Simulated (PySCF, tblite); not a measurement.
**C₃H₁₂BrPSi₃: geometry, infrared bands and NMR shifts**

Wanted: the infrared bands and NMR shifts of C₃H₁₂BrPSi₃ (`[SiH3]P([SiH2]Br)[SiH2]C1CC1`), by calculation.

The runs use tblite 0.8.0 and PySCF 2.14.0, with density-fitted response routines of our own; the level of theory stands in each step. All values are computed, except where a source is named. Atoms are numbered from 0 throughout.

## (1) Starting geometry

20 atoms, charge 0, multiplicity 1; geometry from: force field or distance geometry start.

Bonds of the start (Å): Si0–P1 2.18, P1–Si2 2.19, Si2–Br3 2.19, P1–Si4 2.18, Si4–C5 1.86, C5–C6 1.51, C6–C7 1.50, C7–C5 1.50, Si0–H8 1.49, Si0–H9 1.47, Si0–H10 1.48, Si2–H11 1.48, Si2–H12 1.49, Si4–H13 1.48, Si4–H14 1.49, C5–H15 1.10, C6–H16 1.08, C6–H17 1.09, C7–H18 1.09, C7–H19 1.09.

## (2) Optimising the geometry with GFN2-xTB

What the job is given:

```
{"job": {"kind": "relax", "xc": "GFN2-xTB", "basis": "xTB"}, "charge": 0, "multiplicity": 1}
Si    -3.053400     1.183900    -0.014100
P     -1.571800    -0.008900     1.043900
Si    -1.674400    -1.705400    -0.330300
Br    -0.390800    -3.333100     0.382900
Si     0.163500     0.971500     0.152700
C      1.728100     0.133800     0.714900
C      3.040200     0.502100     0.057200
C      2.432200    -0.845500    -0.182900
H     -4.392700     0.583200     0.214200
H     -2.790500     1.216900    -1.464700
H     -3.053900     2.565400     0.523500
H     -1.292200    -1.332300    -1.710900
H     -3.083700    -2.202200    -0.345900
H      0.175600     2.381700     0.598100
H      0.068600     0.972300    -1.331600
H      1.756800    -0.055300     1.796800
H      3.062900     1.204500    -0.762800
H      3.924800     0.537300     0.685900
H      2.043100    -1.047100    -1.176700
H      2.902300    -1.712100     0.278900
```

Run with:

```console
> OMP_NUM_THREADS=1 python probes_run.py task.json out
```

This one command runs all jobs of the session in turn.

What it wrote:

```text
step      E/eV     max force
  0    -663.08973    1.335
  1    -663.16181    0.659
  2    -663.19143    0.235
  3    -663.19777    0.245
  4    -663.21799    0.280
  5    -663.22654    0.212
  6    -663.23213    0.153
  7    -663.23515    0.112
  8    -663.23802    0.138
  9    -663.24072    0.139
 10    -663.24337    0.156
 11    -663.24564    0.144
 12    -663.24789    0.135
 13    -663.25056    0.178
 14    -663.25399    0.168
 15    -663.25769    0.151
 16    -663.26072    0.129
 17    -663.26286    0.149
 18    -663.26467    0.148
 19    -663.26649    0.102
 20    -663.26835    0.145
 21    -663.27021    0.145
 22    -663.27209    0.113
 23    -663.27381    0.116
 24    -663.27493    0.073
 25    -663.27544    0.041
 26    -663.27574    0.039
 27    -663.27614    0.048
 28    -663.27676    0.059
 29    -663.27754    0.070
 30    -663.27818    0.064
 31    -663.27858    0.046
 32    -663.27889    0.039
 33    -663.27925    0.047
 34    -663.27967    0.058
 35    -663.28011    0.074
 36    -663.28060    0.068
 37    -663.28117    0.061
 38    -663.28176    0.061
 39    -663.28224    0.054
 40    -663.28257    0.037
 41    -663.28289    0.048
 42    -663.28330    0.067
 43    -663.28377    0.059
 44    -663.28419    0.046
 45    -663.28455    0.045
 46    -663.28494    0.054
 47    -663.28543    0.059
 48    -663.28593    0.059
 49    -663.28632    0.050
 50    -663.28661    0.039
 51    -663.28694    0.049
 52    -663.28742    0.051
 53    -663.28797    0.055
 54    -663.28839    0.043
 55    -663.28863    0.043
 56    -663.28880    0.043
 57    -663.28905    0.038
 58    -663.28943    0.063
 59    -663.28991    0.074
 60    -663.29039    0.059
 61    -663.29083    0.043
 62    -663.29122    0.049
 63    -663.29166    0.048
 64    -663.29212    0.049
 65    -663.29257    0.050
 66    -663.29297    0.054
 67    -663.29335    0.058
 68    -663.29372    0.041
 69    -663.29422    0.045
 70    -663.29448    0.049
 71    -663.29482    0.041
 72    -663.29506    0.029
 73    -663.29529    0.030
 74    -663.29551    0.030
 75    -663.29576    0.033
 76    -663.29601    0.031
 77    -663.29623    0.031
 78    -663.29642    0.033
 79    -663.29661    0.039
 80    -663.29686    0.040
 81    -663.29721    0.050
 82    -663.29771    0.068
 83    -663.29831    0.066
 84    -663.29891    0.046
 85    -663.29927    0.036
 86    -663.29958    0.036
 87    -663.29977    0.037
 88    -663.30005    0.044
 89    -663.30041    0.045
 90    -663.30081    0.052
 91    -663.30111    0.044
 92    -663.30134    0.031
 93    -663.30158    0.046
 94    -663.30191    0.048
 95    -663.30221    0.035
 96    -663.30237    0.022
 97    -663.30244    0.020
 98    -663.30250    0.022
 99    -663.30257    0.030
100    -663.30269    0.027
101    -663.30284    0.022
102    -663.30289    0.013
103    -663.30292    0.010
104    -663.30294    0.014
105    -663.30298    0.015
106    -663.30302    0.017
107    -663.30308    0.021
108    -663.30317    0.020
109    -663.30324    0.022
110    -663.30330    0.021
111    -663.30334    0.017
112    -663.30338    0.016
113    -663.30343    0.019
114    -663.30351    0.026
115    -663.30358    0.020
116    -663.30363    0.014
117    -663.30366    0.014
118    -663.30369    0.016
119    -663.30373    0.017
120    -663.30377    0.013
121    -663.30379    0.011
122    -663.30382    0.013
123    -663.30385    0.021
124    -663.30390    0.019
125    -663.30393    0.013
126    -663.30395    0.008
```

Relaxation path: (not every step is listed)

| step | energy from step 0 (eV) | largest force (eV/Å) |
| --- | --- | --- |
| 0 | 0.0000 | 1.3354 |
| 1 | -0.0721 | 0.6592 |
| 2 | -0.1017 | 0.2346 |
| 3 | -0.1080 | 0.2451 |
| 4 | -0.1283 | 0.2803 |
| 5 | -0.1368 | 0.2117 |
| 6 | -0.1424 | 0.1529 |
| 7 | -0.1454 | 0.1120 |
| 8 | -0.1483 | 0.1378 |
| 19 | -0.1768 | 0.1024 |
| 30 | -0.1884 | 0.0642 |
| 41 | -0.1932 | 0.0481 |
| 52 | -0.1977 | 0.0514 |
| 63 | -0.2019 | 0.0482 |
| 74 | -0.2058 | 0.0301 |
| 85 | -0.2095 | 0.0356 |
| 96 | -0.2126 | 0.0225 |
| 107 | -0.2133 | 0.0208 |
| 118 | -0.2140 | 0.0163 |
| 121 | -0.2141 | 0.0110 |
| 122 | -0.2141 | 0.0135 |
| 123 | -0.2141 | 0.0209 |
| 124 | -0.2142 | 0.0190 |
| 125 | -0.2142 | 0.0134 |
| 126 | -0.2142 | 0.0079 |

Close pairs (by a distance rule), those that changed most:

| bond | before (Å) | after (Å) | change (Å) |
| --- | --- | --- | --- |
| P1–Si4 | 2.183 | 2.240 | +0.057 |
| Si0–P1 | 2.177 | 2.216 | +0.040 |
| Si2–H12 | 1.494 | 1.457 | -0.037 |
| Si0–H10 | 1.482 | 1.456 | -0.026 |
| Si0–H8 | 1.485 | 1.461 | -0.025 |
| P1–Si2 | 2.186 | 2.207 | +0.022 |
| Si2–H11 | 1.480 | 1.462 | -0.019 |
| Si4–H13 | 1.479 | 1.464 | -0.014 |

The final coordinates are the input of the step that follows.

## (3) Infrared spectrum with GFN2-xTB

What the job is given:

```
{"job": {"kind": "ir", "xc": "GFN2-xTB", "basis": "xTB"}, "charge": 0, "multiplicity": 1}
Si    -3.211170     1.286838    -0.114381
P     -1.595156     0.172357     0.914249
Si    -1.732684    -1.751817    -0.158372
Br    -0.196380    -3.108063     0.645192
Si     0.260050     1.076293     0.043137
C      1.695861    -0.001389     0.587589
C      3.104002     0.423405     0.276008
C      2.516942    -0.745850    -0.433987
H     -4.445478     0.558131     0.166126
H     -2.988990     1.334813    -1.561677
H     -3.205065     2.625536     0.458601
H     -1.455420    -1.728810    -1.593258
H     -3.003631    -2.400883     0.136053
H      0.297267     2.442655     0.568865
H      0.163370     1.131837    -1.425803
H      1.565904    -0.521596     1.531096
H      3.246256     1.338691    -0.279200
H      3.863174     0.247645     1.022815
H      2.264298    -0.629976    -1.477901
H      2.851702    -1.739139    -0.176064
```

What it wrote:

```text
mode    cm-1     km/mol
  1      22.5      3.55
  2      43.5      3.41
  3      53.0      0.42
  4      67.9      1.47
  5      80.7      1.39
  6      87.7      0.29
  7      96.0      0.77
  8     112.6      2.12
  9     143.1      2.08
 10     248.5      0.91
 11     255.7      0.01
 12     409.7      1.83
 13     431.7     28.93
 14     452.7     39.52
 15     465.6     15.79
 16     497.0      9.74
 17     521.5     85.68
 18     528.4     25.27
 19     559.3     76.37
 20     581.9    114.92
 21     606.5      0.88
 22     672.3    219.42
 23     683.5    202.74
 24     710.7    725.08
 25     753.0    273.76
 26     755.6     36.65
 27     762.2    266.67
 28     783.9    419.46
 29     786.4    314.70
 30     809.0      8.08
 31     850.6     20.97
 32     952.2      0.68
 33    1000.4     42.67
 34    1025.6      9.67
 35    1070.8      1.19
 36    1074.9      2.22
 37    1101.6      1.79
 38    1155.7      1.82
 39    1236.5      0.31
 40    1343.3     14.70
 41    1444.9      0.19
 42    1487.2      2.42
 43    2158.9    148.25
 44    2230.1     60.09
 45    2241.5    181.27
 46    2248.2    369.51
 47    2274.9     78.17
 48    2292.9    237.65
 49    2319.6    297.67
 50    3021.7     24.09
 51    3077.8     15.80
 52    3085.3     22.35
 53    3093.4     16.66
 54    3107.7     32.48
```

Hardware: 1 thread of Intel Xeon at 2.50GHz, shared host.

Which atoms move in the most intense modes:

| cm⁻¹ | km/mol | atoms |
| --- | --- | --- |
| 711 | 725.1 | H12 22 %, H11 20 %, Si4 16 %, H13 15 % |
| 753 | 273.8 | H8 38 %, H10 33 % |
| 762 | 266.7 | H12 19 %, H10 18 %, H11 18 %, H9 17 % |
| 784 | 419.5 | H14 22 %, H8 21 %, H13 20 %, H9 17 % |
| 786 | 314.7 | H9 39 %, H14 15 %, H8 15 %, H13 13 % |
| 2248 | 369.5 | H11 72 %, H9 15 % |
| 2293 | 237.7 | H12 84 %, H8 10 % |
| 2320 | 297.7 | H10 91 % |

## (4) Nuclear shieldings: PBE0/pcSseg-1

Settings changed since step 3:

```diff
@@ -1,2 +1,2 @@
-{"job": {"kind": "ir", "xc": "GFN2-xTB", "basis": "xTB"}, "charge": 0, "multiplicity": 1}
+{"job": {"kind": "nmr", "xc": "PBE0", "basis": "pcSseg-1"}, "charge": 0, "multiplicity": 1}
 Si    -3.211170     1.286838    -0.114381
```

Level: GIAO PBE0/pcSseg-1 NMR shielding, non-relativistic, gas phase.

What it wrote:

```text
coarse grid: 78184 points
cycle   1  E = -3904.2422112578  dE = -5.059e-01  |g| = 7.577e-01  |ddm| = 4.177e+00
cycle   2  E = -3904.2390438241  dE =  3.167e-03  |g| = 4.970e-01  |ddm| = 8.585e-01
cycle   3  E = -3904.2800285906  dE = -4.098e-02  |g| = 1.673e-01  |ddm| = 6.251e-01
cycle   4  E = -3904.2873508967  dE = -7.322e-03  |g| = 3.157e-02  |ddm| = 1.877e-01
cycle   5  E = -3904.2874882690  dE = -1.374e-04  |g| = 7.542e-03  |ddm| = 3.134e-02
cycle   6  E = -3904.2875021805  dE = -1.391e-05  |g| = 1.830e-03  |ddm| = 1.015e-02
cycle   7  E = -3904.2875029616  dE = -7.811e-07  |g| = 4.534e-04  |ddm| = 2.333e-03
final grid: 158872 points
cycle   8  E = -3904.2875133038  dE = -4.534e-08  |g| = 5.430e-04  |ddm| = 2.133e-03
cycle   9  E = -3904.2875132692  dE =  3.463e-08  |g| = 6.767e-04  |ddm| = 1.318e-03
cycle  10  E = -3904.2875133612  dE = -9.200e-08  |g| = 5.371e-05  |ddm| = 7.286e-04
cycle  11  E = -3904.2875133618  dE = -6.512e-10  |g| = 8.796e-06  |ddm| = 6.789e-05
converged SCF energy = -3904.2875133618

GIAO shielding tensors (ppm)
atom      isotropic    diamagn.    paramagn.     s11        s22        s33       span
  0 Si     438.216     880.659    -442.443    405.277    441.126    468.244     62.967
  1 P      647.915     972.463    -324.549    593.542    653.853    696.348    102.805
  2 Si     359.579     879.452    -519.873    290.518    378.845    409.374    118.856
  3 Br    2737.236    3127.422    -390.187   2597.851   2720.672   2893.183    295.332
  4 Si     378.897     882.017    -503.120    338.659    362.404    435.627     96.968
  5 C      190.563     252.153     -61.590    164.178    179.773    227.738     63.560
  6 C      179.508     257.009     -77.501    154.509    176.932    207.083     52.574
  7 C      176.846     250.526     -73.680    145.111    175.888    209.538     64.427
  8 H       27.651      29.194      -1.543     23.518     25.343     34.092     10.574
  9 H       27.754      29.195      -1.442     23.392     26.273     33.595     10.204
 10 H       27.677      29.377      -1.700     23.562     25.135     34.334     10.772
 11 H       25.935      29.692      -3.757     21.241     25.178     31.386     10.145
 12 H       26.075      28.989      -2.913     20.186     25.466     32.574     12.387
 13 H       27.068      31.178      -4.109     22.000     26.160     33.044     11.044
 14 H       27.625      31.767      -4.142     23.792     27.006     32.078      8.287
 15 H       31.641      33.291      -1.650     24.960     29.758     40.205     15.245
 16 H       31.383      31.681      -0.298     24.871     28.624     40.654     15.783
 17 H       30.725      30.465       0.260     24.376     26.656     41.143     16.767
 18 H       31.314      31.798      -0.484     26.809     28.032     39.101     12.292
 19 H       30.690      30.790      -0.100     24.545     28.036     39.490     14.945
```

Wall time 3.2 min (1 thread of Intel Xeon at 2.50GHz, shared host); peak memory 1.3 GiB.

The references, computed at this level on geometries of the same kind, shield at (ppm): 1H TMS 31.72, 13C TMS 186.9, 29Si TMS 349.2, 31P H3PO4 318.4, 79Br HBr 2622. Their shielding less the atom's gives the shift. The references are single molecules in the gas phase, so shifts against H2O, NH3, PH3, H3PO4 or CFCl3 are not on the usual liquid scales and can be off by tens of ppm. Atoms listed in one row are averaged.

| atoms | environment | σ (ppm) | δ (ppm) | δ scaled to CDCl3 |
| --- | --- | --- | --- | --- |
| C6, C7 | three-membered-ring carbon | 178.2 | 8.7 | 6.6 |
| C5 | three-membered-ring carbon | 190.6 | -3.6 | -5.5 |
| H11, H12 | hydrogen on a silicon bonded to Br, P | 26.01 | 5.71 | – |
| H13, H14 | hydrogen on a silicon bonded to C, P | 27.35 | 4.37 | – |
| H8, H9, H10 | hydrogen on a silicon bonded to P | 27.69 | 4.02 | – |
| H17, H19 | hydrogen on a three-membered-ring carbon | 30.71 | 1.01 | 1.06 |
| H16, H18 | hydrogen on a three-membered-ring carbon | 31.35 | 0.37 | 0.45 |
| H15 | hydrogen on a three-membered-ring carbon | 31.64 | 0.08 | 0.18 |
| Si2 | silicon bonded to Br, P, 2 H | 359.6 | -10.4 | – |
| Si4 | silicon bonded to C, P, 2 H | 378.9 | -29.7 | – |
| Si0 | silicon bonded to P, 3 H | 438.2 | -89.1 | – |
| P1 | phosphorus bonded to 3 Si | 647.9 | -329.5 | – |
| Br3 | bromine bonded to Si | 2737 | -115 | – |

The scaled column applies a straight-line fit of computed shieldings to shifts measured in CDCl3, with any fitted terms for Cl, Br or S neighbours (root-mean-square error 0.16 ppm for H, 1.9 ppm for C).

Charges from the same density, by scheme (e):

| atoms | Mulliken | IAO | Hirshfeld | ESP fit |
| --- | --- | --- | --- | --- |
| Si0 | 0.33 | 0.42 | 0.26 | 0.36 |
| P1 | -0.57 | -0.34 | -0.12 | -0.36 |
| Si2 | 0.57 | 0.54 | 0.26 | 0.11 |
| Br3 | -0.36 | -0.26 | -0.09 | -0.15 |
| Si4 | 0.55 | 0.60 | 0.29 | 0.21 |
| C5 | -0.55 | -0.41 | -0.14 | -0.08 |
| C6, C7 | -0.20 | -0.28 | -0.09 | -0.32 |

Mayer bond orders: Si0–P1 0.91, P1–Si2 0.94, Si2–Br3 0.91, P1–Si4 0.89, Si4–C5 0.87, C5–C6 0.95, C6–C7 0.98, C7–C5 0.95.

Ring of atoms C5, C6, C7: NICS(0) -45.1, NICS(1) -8.5, NICS(1)zz -22.5 ppm (means of both faces).

In rings of three or four atoms NICS is ruled by the nearby σ bonds, so it says little on aromaticity.

## (5) Summary of results

```
                                                               quantity                                   value
                              strongest single infrared mode (GFN2-xTB)                    711 cm⁻¹, 725 km/mol
                                           zero-point energy (GFN2-xTB)                           82.7 kcal/mol
13C shifts against TMS (PBE0/pcSseg-1, means over atoms taken as alike)                           8.7, -3.6 ppm
 1H shifts against TMS (PBE0/pcSseg-1, means over atoms taken as alike)  5.71, 4.37, 4.02, 1.01, 0.37, 0.08 ppm
                                29Si shifts against TMS (PBE0/pcSseg-1)                 -10.4, -29.7, -89.1 ppm
                               31P shifts against H3PO4 (PBE0/pcSseg-1)                              -329.5 ppm
                                79Br shifts against HBr (PBE0/pcSseg-1)                                -115 ppm
```

What this shows: The optimisation took 126 steps and gained 0.214 eV; among the close pairs (by a distance rule), P1–Si4 changed most, from 2.183 to 2.240 Å. All 54 modes are real, so the xTB geometry is a minimum. The strongest single mode, at 711 cm⁻¹, is spread over several atoms, H12, H11, Si4, H13 among them. Unscaled tight-binding wavenumbers are off by several per cent, some by more. Its intensities can rank the bands wrongly. At PBE0/pcSseg-1: The widest tensor belongs to Br3: span 295 ppm, with a paramagnetic part of -390 ppm. Spin-orbit coupling is left out, which matters for shieldings and couplings at and beside the heavy atoms.
